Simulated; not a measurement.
**BF2HO: molecular dynamics**

Purpose: to follow the molecule's vibrations and see whether its bonds hold. The start is relaxed first. Runs: 40 steps of 3 fs at constant energy, with velocities drawn for 400 K; 150 steps of 0.5 fs under a Langevin thermostat, set from 700 K to 10 K by a schedule. SMILES of the start: OB(F)F.

Method: RKS PBE0-D4/def2-SVP.

## (1) The structure to begin with

Bond lengths: B1–O2 1.410 Å, O2–H3 1.010 Å, B1–F4 1.320 Å, B1–F5 1.320 Å. Angles: B1–O2–H3 109.5°, O2–B1–F4 120.0°, O2–B1–F5 120.0°, F4–B1–F5 120.0°.

As a file:

```xyz
5

B     0.0000    0.0000    0.0000
O     0.0000    0.0000    1.4100
H    -0.9095   -0.2814    1.7471
F     1.1431    0.0000   -0.6600
F    -1.1431    0.0000   -0.6600
```

## (2) Preparing the start

input.yaml

```yaml
crystal:
  periodic: [false, false, false]
  atoms:
    - { symbol: B, position_ang: [0.0, 0.0, 0.0] }
    - { symbol: O, position_ang: [0.0, 0.0, 1.41] }
    - { symbol: H, position_ang: [-0.9095, -0.2814, 1.7471] }
    - { symbol: F, position_ang: [1.1431, 0.0, -0.66] }
    - { symbol: F, position_ang: [-1.1431, 0.0, -0.66] }
basis:
  gaussian: { orbitals: def2-SVP }
hamiltonian:
  xc: pbe0
  dispersion: d4
relax:
  f_tol: 0.02
  max_steps: 40
output:
  orbitals: {}
```

Run with:

```console
> dft run input.yaml --threads 1 --pin off --max-ram 2048MiB --backend cpu --events-out ev --progress --plain --runs-dir out
```

Standard output, cut to the lines that bear on the results:

```text
Warning: RAYON_NUM_THREADS=1 ignored (pool sized by the plan → 1); use --threads N
[...]
Functional definition: PBE0
[...]
637 factors; integrals over basis functions are off by at most 4.2e-4 eV
[...]
mean field -8163.44137594 eV, -300.0009371864 hartree, gradient 4.7e-5 eV, S^2 0.000000; 0 other end points of the search recorded, 0 dependent functions left out
[...]
reference -8163.44139437 eV, -300.0009378638 hartree; 16, 16 occupied and 45, 45 virtual orbitals, 637 factors
relax step   1: F+E_penalty+E_count = -8163.48523743 eV  Δ(F+E_penalty+E_count) = +0.000e0 eV  max|allowed force component| = 2.425e0 eV/Å  Δτ_max = 0.0000 Å  (23 SCF iters, accepted)
[...]
relax step   6: F+E_penalty+E_count = -8163.66407316 eV  Δ(F+E_penalty+E_count) = -1.103e-2 eV  max|allowed force component| = 7.335e-2 eV/Å  Δτ_max = 0.0324 Å  (23 SCF iters, accepted)
[...]
relax step   7: F+E_penalty+E_count = -8163.66440525 eV  Δ(F+E_penalty+E_count) = -3.321e-4 eV  max|allowed force component| = 1.070e-3 eV/Å  Δτ_max = 0.0058 Å  (24 SCF iters, accepted)
637 factors; integrals over basis functions are off by at most 4.2e-4 eV
[...]
mean field -8163.62045725 eV, -300.0075183032 hartree, gradient 5.0e-5 eV, S^2 0.000000; 1 other end points of the search recorded, 0 dependent functions left out
[...]
reference -8163.62047583 eV, -300.0075189859 hartree; 16, 16 occupied and 45, 45 virtual orbitals, 637 factors
Total energy: -8163.66442382 eV, -300.0091340450 hartree
Atom 0 at    -0.010998    -0.027566     0.026627 Å, force     0.000349    -0.000831    -0.001059 eV/Å
Atom 1 at    -0.001635    -0.113985     1.366071 Å, force    -0.000971    -0.000177     0.001070 eV/Å
Atom 2 at    -0.884471    -0.172593     1.744641 Å, force     0.000181     0.000352    -0.000461 eV/Å
Atom 3 at     1.127756     0.058430    -0.629689 Å, force     0.000829     0.000520    -0.000514 eV/Å
Atom 4 at    -1.140151    -0.025686    -0.670549 Å, force    -0.000389     0.000136     0.000965 eV/Å
Dipole moment:    -0.332376    -0.031036     0.281944 e Å
```

Run time: 5.6 s. Hardware: 1 thread of AMD EPYC 9R45 (Zen 5), shared host; peak memory 0.14 GiB.

Step by step:

```tsv
step	energy from step 1 (eV)	largest force component (eV/Å)
1	0.0000	2.4250
2	-0.1379	1.2878
3	-0.1439	0.9219
4	-0.1678	0.3476
5x	-0.1641	0.3232
6	-0.1788	0.0733
7	-0.1792	0.0011
```

Step 1 is the start. 1 step was tried and not accepted (marked x).

After: Bond lengths: B1–O2 1.342 Å, O2–H3 0.962 Å, B1–F4 1.317 Å, B1–F5 1.327 Å. Angles: B1–O2–H3 113.0°, O2–B1–F4 119.7°, O2–B1–F5 122.0°, F4–B1–F5 118.3°.

## (3) Run 1

40 steps of 3 fs at constant energy, with velocities drawn for 400 K, from the relaxed start.

input.yaml

```yaml
crystal:
  periodic: [false, false, false]
  atoms:
    - { symbol: B, position_ang: [-0.010998, -0.027566, 0.026627] }
    - { symbol: O, position_ang: [-0.001635, -0.113985, 1.366071] }
    - { symbol: H, position_ang: [-0.884471, -0.172593, 1.744641] }
    - { symbol: F, position_ang: [1.127756, 0.05843, -0.629689] }
    - { symbol: F, position_ang: [-1.140151, -0.025686, -0.670549] }
basis:
  gaussian: { orbitals: def2-SVP }
hamiltonian:
  xc: pbe0
  dispersion: d4
md:
  timestep: 3.0
  n_steps: 40
  ensemble: nve
  temperature: 400.0
  initial_velocities: maxwell_boltzmann
  seed: 847570
```

Run with:

```console
> dft run input.yaml --threads 1 --pin off --max-ram 2048MiB --backend cpu --events-out ev --progress --plain --runs-dir out
```

Standard output, cut to the lines that bear on the results:

```text
Warning: RAYON_NUM_THREADS=1 ignored (pool sized by the plan → 1); use --threads N
[...]
Functional definition: PBE0
[...]
637 factors; integrals over basis functions are off by at most 4.2e-4 eV
[...]
mean field -8163.62045877 eV, -300.0075183591 hartree, gradient 3.0e-5 eV, S^2 0.000000; 0 other end points of the search recorded, 0 dependent functions left out
[...]
reference -8163.62047736 eV, -300.0075190421 hartree; 16, 16 occupied and 45, 45 virtual orbitals, 637 factors
md step     0: t =     0.00 fs  T =   400.0 K  F+E_penalty+E_count = -8163.66440677 eV  E_kin = 0.155112 eV  conserved = -8163.50929477 eV  (23 SCF iters)
[...]
md step    10: t =    30.00 fs  T =  3271.9 K  F+E_penalty+E_count = -8155.27688480 eV  E_kin = 1.268774 eV  conserved = -8154.00811059 eV  (31 SCF iters, 11 dispersion substeps)
[...]
md step    39: t =   117.00 fs  T =  2685.3 K  F+E_penalty+E_count = -8155.05184683 eV  E_kin = 1.041302 eV  conserved = -8154.01054434 eV  (30 SCF iters, 11 dispersion substeps)
[...]
md step    40: t =   120.00 fs  T =  2690.4 K  F+E_penalty+E_count = -8155.05229245 eV  E_kin = 1.043282 eV  conserved = -8154.00901086 eV  (64 SCF iters, 11 dispersion substeps)
Total energy: -8155.05232409 eV, -299.6926452175 hartree
Atom 0 at     0.219242    -0.054918    -0.074095 Å, force    -0.344815     0.327761    -1.227305 eV/Å
Atom 1 at     0.641094    -0.184857     1.140906 Å, force     0.005972    -0.278010     1.767290 eV/Å
Atom 2 at   -16.335747     0.413205     9.594715 Å, force     0.005090    -0.000165    -0.002637 eV/Å
Atom 3 at     1.174203     0.098621    -0.977879 Å, force     0.393911     0.050713    -0.786053 eV/Å
Atom 4 at    -1.039061    -0.021711    -0.491934 Å, force    -0.060157    -0.100298     0.248705 eV/Å
Dipole moment:    -2.550832     0.067665     1.354297 e Å
```

Wall time 25 s (1 thread of AMD EPYC 9R45 (Zen 5), shared host); peak memory 0.12 GiB.

## (4) Frames and traces

The trajectory, every 3 steps (energies from step 0):

```tsv
time (fs)	T (K)	potential energy change (meV/atom)	total energy change (meV/atom)
0.0	400	0.0	0.00
9.0	12763	1014.2	1973.01
18.0	4199	1607.4	1902.07
27.0	3378	1669.2	1900.14
36.0	3244	1679.1	1899.59
45.0	3212	1681.3	1899.41
54.0	3038	1695.2	1899.81
63.0	2828	1711.8	1900.14
72.0	2821	1712.0	1899.77
81.0	2890	1706.4	1899.52
90.0	2881	1707.3	1899.69
99.0	2787	1714.7	1899.82
108.0	2634	1726.8	1900.06
117.0	2685	1722.5	1899.75
120.0	2690	1722.4	1900.06
```

time (fs), T (K) and a bar:
```
      0.0        400 
      6.0       2538 #####
      9.0      12763 ##############################
     15.0       5033 ###########
     21.0       3792 ########
     27.0       3378 #######
     30.0       3272 #######
     36.0       3244 #######
     42.0       3214 #######
     48.0       3157 #######
     51.0       3078 ######
     57.0       3003 ######
     63.0       2828 ######
     69.0       2809 ######
     72.0       2821 ######
     78.0       2866 ######
     84.0       2874 ######
     90.0       2881 ######
     93.0       2896 ######
     99.0       2787 ######
    105.0       2669 ######
    111.0       2649 #####
    114.0       2683 ######
    120.0       2690 ######
```

Bonds that form or break, judged by distance (formed within 1.15 times the sum of covalent radii and held on average over 12 fs, broken when stretched by half; pairs already stretched at the start don't count as bonds):

```tsv
time (fs)	bond	event
9.0	O2–H3	breaks
```

## (5) Positions and forces

Positions (Å) and forces (eV/Å):

```xyz
5
time_fs=15.0 T=5033 dE=7.7283
B    -0.019   -0.060    0.012    1.100    0.502    0.403
O     0.109   -0.119    1.330   -0.941   -0.178    0.637
H    -2.806   -0.045    2.937    0.628   -0.023   -0.387
F     1.126    0.070   -0.652    0.231   -0.142   -0.329
F    -1.125   -0.020   -0.673   -1.018   -0.159   -0.324
5
time_fs=30.0 T=3272 dE=8.3875
B     0.031   -0.017    0.022   -0.551   -0.270   -1.272
O     0.212   -0.141    1.319   -0.676    0.070    0.239
H    -4.979    0.029    4.025    0.059   -0.002   -0.035
F     1.153    0.068   -0.705   -0.215    0.116   -0.174
F    -1.152   -0.030   -0.675    1.383    0.087    1.242
5
time_fs=45.0 T=3212 dE=8.4067
B     0.091   -0.019   -0.028    0.184   -0.292    0.665
O     0.222   -0.151    1.285   -0.068    0.075    0.119
H    -6.971    0.096    5.008    0.028   -0.001   -0.015
F     1.164    0.078   -0.785    0.395    0.133   -0.435
F    -1.099   -0.033   -0.589   -0.539    0.085   -0.333
5
time_fs=60.0 T=2919 dE=8.5219
B     0.166   -0.061   -0.049    0.328    0.484    0.629
O     0.222   -0.156    1.285    0.606   -0.103   -0.616
H    -8.900    0.162    5.956    0.017   -0.001   -0.009
F     1.194    0.098   -0.893   -0.527   -0.274    0.663
F    -1.070   -0.028   -0.519   -0.424   -0.106   -0.667
5
time_fs=75.0 T=2834 dE=8.5556
B     0.218   -0.029   -0.039   -1.084   -0.048   -0.962
O     0.298   -0.173    1.262    0.629    0.018    0.385
H   -10.791    0.226    6.883    0.012    0.000   -0.006
F     1.189    0.095   -0.943   -0.144   -0.033    0.624
F    -1.058   -0.033   -0.505    0.587    0.064   -0.040
5
time_fs=90.0 T=2881 dE=8.5364
B     0.176   -0.012   -0.060    1.043   -0.473    0.380
O     0.449   -0.183    1.227   -0.057    0.157    0.077
H   -12.657    0.289    7.796    0.009    0.000   -0.004
F     1.168    0.088   -0.935    0.237    0.180   -0.125
F    -1.041   -0.030   -0.520   -1.231    0.137   -0.327
5
time_fs=105.0 T=2669 dE=8.6196
B     0.182   -0.064   -0.070    0.113    0.352    0.590
O     0.596   -0.179    1.212   -1.002   -0.052   -1.053
H   -14.503    0.351    8.699    0.006    0.000   -0.003
F     1.177    0.097   -0.943   -0.150   -0.096   -0.269
F    -1.081   -0.017   -0.541    1.033   -0.203    0.736
5
time_fs=120.0 T=2690 dE=8.6121
B     0.219   -0.055   -0.074   -0.345    0.328   -1.227
O     0.641   -0.185    1.141    0.006   -0.278    1.767
H   -16.336    0.413    9.595    0.005    0.000   -0.003
F     1.174    0.099   -0.978    0.394    0.051   -0.786
F    -1.039   -0.022   -0.492   -0.060   -0.100    0.249
```

Reading of run 1. The temperature runs away to 12763 K: the integration has become unstable, and nothing after that is physical.

## (6) Run 2

150 steps of 0.5 fs under a Langevin thermostat, set from 700 K to 10 K by a schedule, from the relaxed start.

input.yaml, as its differences from that of step 3:

```diff
@@ -14,7 +14,11 @@
 md:
-  timestep: 3.0
-  n_steps: 40
-  ensemble: nve
-  temperature: 400.0
+  timestep: 0.5
+  n_steps: 150
+  ensemble: nvt_langevin
+  temperature: 700.0
   initial_velocities: maxwell_boltzmann
-  seed: 847570
+  seed: 475623
+  friction: 0.01
+  temperature_schedule:
+    - { n_steps: 37, end_temperature: 700.0 }
+    - { n_steps: 113, end_temperature: 10.0 }
```

Run with:

```console
> dft run input.yaml --threads 1 --pin off --max-ram 2048MiB --backend cpu --events-out ev --progress --plain --runs-dir out
```

Standard output, cut to the lines that bear on the results:

```text
Warning: RAYON_NUM_THREADS=1 ignored (pool sized by the plan → 1); use --threads N
[...]
Functional definition: PBE0
[...]
637 factors; integrals over basis functions are off by at most 4.2e-4 eV
[...]
mean field -8163.62045877 eV, -300.0075183591 hartree, gradient 3.0e-5 eV, S^2 0.000000; 0 other end points of the search recorded, 0 dependent functions left out
[...]
reference -8163.62047736 eV, -300.0075190421 hartree; 16, 16 occupied and 45, 45 virtual orbitals, 637 factors
md step     0: t =     0.00 fs  T =   560.0 K (target 700.0 K)  F+E_penalty+E_count = -8163.66440677 eV  E_kin = 0.361928 eV  (23 SCF iters)
[...]
md step    18: t =     9.00 fs  T =   352.9 K (target 700.0 K)  F+E_penalty+E_count = -8163.54612319 eV  E_kin = 0.228096 eV  (24 SCF iters, 3 dispersion substeps)
[...]
md step    36: t =    18.00 fs  T =   287.2 K (target 700.0 K)  F+E_penalty+E_count = -8163.58201692 eV  E_kin = 0.185647 eV  (24 SCF iters, 3 dispersion substeps)
[...]
md step    54: t =    27.00 fs  T =   321.7 K (target 599.2 K)  F+E_penalty+E_count = -8163.47591135 eV  E_kin = 0.207889 eV  (25 SCF iters, 3 dispersion substeps)
[...]
md step    70: t =    35.00 fs  T =   414.7 K (target 501.5 K)  F+E_penalty+E_count = -8163.55422439 eV  E_kin = 0.268006 eV  (22 SCF iters, 3 dispersion substeps)
md step    71: t =    35.50 fs  T =   373.3 K (target 495.4 K)  F+E_penalty+E_count = -8163.53745809 eV  E_kin = 0.241274 eV  (23 SCF iters, 3 dispersion substeps)
```

## (7) More of the same log: dynamics from the start

The log, continued, cut to the lines that bear on the results:

```text
md step    72: t =    36.00 fs  T =   374.6 K (target 489.3 K)  F+E_penalty+E_count = -8163.53419039 eV  E_kin = 0.242087 eV  (24 SCF iters, 3 dispersion substeps)
[...]
md step    91: t =    45.50 fs  T =   484.6 K (target 373.3 K)  F+E_penalty+E_count = -8163.51524172 eV  E_kin = 0.313220 eV  (24 SCF iters, 3 dispersion substeps)
[...]
md step   110: t =    55.00 fs  T =   440.3 K (target 257.3 K)  F+E_penalty+E_count = -8163.57982695 eV  E_kin = 0.284579 eV  (24 SCF iters)
[...]
md step   129: t =    64.50 fs  T =   438.2 K (target 141.3 K)  F+E_penalty+E_count = -8163.56138473 eV  E_kin = 0.283199 eV  (25 SCF iters)
[...]
md step   148: t =    74.00 fs  T =   257.4 K (target 25.3 K)  F+E_penalty+E_count = -8163.49041427 eV  E_kin = 0.166352 eV  (24 SCF iters)
[...]
md step   149: t =    74.50 fs  T =   269.7 K (target 19.2 K)  F+E_penalty+E_count = -8163.49923707 eV  E_kin = 0.174330 eV  (25 SCF iters)
[...]
md step   150: t =    75.00 fs  T =   286.7 K (target 13.1 K)  F+E_penalty+E_count = -8163.51404353 eV  E_kin = 0.185278 eV  (24 SCF iters)
Total energy: -8163.51406230 eV, -300.0036083608 hartree
Atom 0 at    -0.089017    -0.110451     0.129678 Å, force    -1.062688     0.004587    -0.606197 eV/Å
Atom 1 at    -0.482804    -0.136222     1.382121 Å, force    -1.303811     0.424931     2.357814 eV/Å
Atom 2 at    -1.399220     0.065781     1.678109 Å, force     1.091274    -0.443970    -0.859696 eV/Å
Atom 3 at     1.196252    -0.084516    -0.076126 Å, force     0.695241    -0.076518    -0.760742 eV/Å
Atom 4 at    -0.980051    -0.125957    -0.864668 Å, force     0.579983     0.090970    -0.131179 eV/Å
Dipole moment:    -0.383240     0.078013     0.231499 e Å
```

Run time: 90 s. Hardware: 1 thread of AMD EPYC 9R45 (Zen 5), shared host; peak memory 0.12 GiB.

## (8) What the atoms did

The trajectory, every 8 steps (energies from step 0):

```tsv
time (fs)	T (K)	potential energy change (meV/atom)
0.0	560	0.0
4.0	548	17.6
8.0	393	24.8
12.0	294	18.9
16.0	311	15.5
20.0	306	15.1
24.0	291	23.7
28.0	330	35.0
32.0	296	35.8
36.0	375	26.0
40.0	230	47.7
44.0	310	43.6
48.0	399	36.9
52.0	473	18.7
56.0	407	23.4
60.0	441	26.3
64.0	434	18.7
68.0	479	10.0
72.0	348	23.2
75.0	287	30.1
```

time (fs), T (K) and a bar:
```
      0.0        560 #############################
      3.5        565 ##############################
      6.5        360 ##########
     10.0        341 ########
     13.0        313 ######
     16.5        339 ########
     19.5        293 ####
     23.0        255 
     26.0        314 ######
     29.5        323 #######
     32.5        315 ######
     36.0        375 ############
     39.0        331 #######
     42.5        348 #########
     45.5        485 ######################
     49.0        475 #####################
     52.0        473 #####################
     55.5        424 ################
     58.5        458 ####################
     62.0        465 ####################
     65.0        420 ################
     68.5        445 ##################
     71.5        371 ###########
     75.0        287 ###
```

## (9) Snapshots as a file

Extended XYZ, with forces in eV/Å:

```xyz
5
time_fs=9.5 T=354 dE=0.1251
B    -0.005   -0.025    0.025   -0.126    0.060   -0.510
O    -0.124   -0.089    1.336    2.467    0.042    0.731
H    -0.939   -0.151    1.785   -1.539   -0.075    0.295
F     1.185    0.044   -0.571   -0.756   -0.049    0.347
F    -1.118   -0.022   -0.687   -0.046    0.022   -0.862
5
time_fs=19.0 T=320 dE=0.0823
B    -0.017   -0.037    0.011    0.145    0.303    1.866
O    -0.180   -0.074    1.388    1.459   -0.034   -1.956
H    -1.103   -0.126    1.576   -1.076   -0.040    0.401
F     1.195    0.035   -0.520   -0.674   -0.131    0.154
F    -1.105   -0.007   -0.738    0.146   -0.099   -0.465
5
time_fs=28.0 T=330 dE=0.1750
B    -0.014   -0.030    0.103   -0.412    0.398   -2.974
O    -0.214   -0.079    1.408    1.349   -0.039    0.120
H    -1.141   -0.178    1.477   -1.874   -0.128    0.845
F     1.175    0.025   -0.480   -0.273   -0.068    0.615
F    -1.077    0.010   -0.782    1.210   -0.163    1.394
5
time_fs=37.5 T=436 dE=0.1095
B    -0.036   -0.003    0.081   -0.489   -0.499    1.478
O    -0.279   -0.087    1.416    1.044    0.044   -0.445
H    -1.158   -0.345    1.691   -0.265    0.149   -0.231
F     1.156    0.004   -0.434    1.090    0.221    0.195
F    -1.016    0.002   -0.769   -1.379    0.084   -0.997
5
time_fs=47.0 T=449 dE=0.1636
B    -0.060   -0.019    0.135    0.749   -0.421   -2.494
O    -0.337   -0.098    1.405   -1.141   -0.616    2.559
H    -1.244   -0.385    1.693    1.400    0.691   -0.774
F     1.185   -0.021   -0.365   -0.514    0.254    0.873
F    -1.001   -0.026   -0.796   -0.494    0.092   -0.164
5
time_fs=56.0 T=407 dE=0.1170
B    -0.043   -0.072    0.116   -1.973    0.270    0.754
O    -0.389   -0.101    1.450   -1.412   -0.537   -1.477
H    -1.377   -0.271    1.489    1.722    0.433    0.136
F     1.194   -0.027   -0.261    0.807   -0.001   -0.179
F    -1.013   -0.037   -0.832    0.856   -0.165    0.766
5
time_fs=65.5 T=433 dE=0.1041
B    -0.097   -0.119    0.121    1.011    0.653    0.511
O    -0.439   -0.111    1.430   -2.339    0.041   -0.380
H    -1.445   -0.039    1.508    2.129   -0.231   -0.026
F     1.214   -0.051   -0.160   -1.089   -0.282   -0.154
F    -1.000   -0.072   -0.851    0.288   -0.180    0.049
5
time_fs=75.0 T=287 dE=0.1504
B    -0.089   -0.111    0.130   -1.063    0.005   -0.606
O    -0.483   -0.136    1.382   -1.304    0.425    2.358
H    -1.399    0.066    1.678    1.091   -0.444   -0.860
F     1.196   -0.085   -0.076    0.695   -0.076   -0.761
F    -0.980   -0.126   -0.865    0.580    0.091   -0.131
```

Reading of run 2. The set-point goes from 700 to 10 K in 75 fs, and the last tenth of the run averages 343 K. Such a rate, of order 10^16 K/s, is far beyond any furnace or quench, and the atoms lag the set-point. No bond forms or breaks.

## (10) Summary of results

| quantity | value |
| --- | --- |
| relaxation of the start | 5 moves, 0.179 eV lower |
| run 1: length | 40 steps of 3 fs |
| run 1: temperature, first and last step | 400 and 2690 K |
| run 1: temperature, second half | mean 2793 K, from 2634 to 2919 K |
| run 1: potential energy, second half | +1714 meV/atom from this run's first step |
| run 1: largest change of the total energy | 1973.01 meV/atom |
| run 1: bonds formed or broken | 1 |
| run 2: length | 150 steps of 0.5 fs |
| run 2: temperature, first and last step | 560 and 287 K |
| run 2: temperature, second half | mean 410 K, from 230 to 559 K |
| run 2: potential energy, second half | +26 meV/atom from this run's first step |
| run 2: bonds formed or broken | 0 |

In words: Mean temperatures of the second halves: none that means anything (unstable run), 410 K. Bonds changed in run 1 (an artefact of the unstable or too long step). 75 fs on 5 atoms is far too short and small for converged averages. The nuclei move classically, without zero-point motion, which matters most for hydrogen.
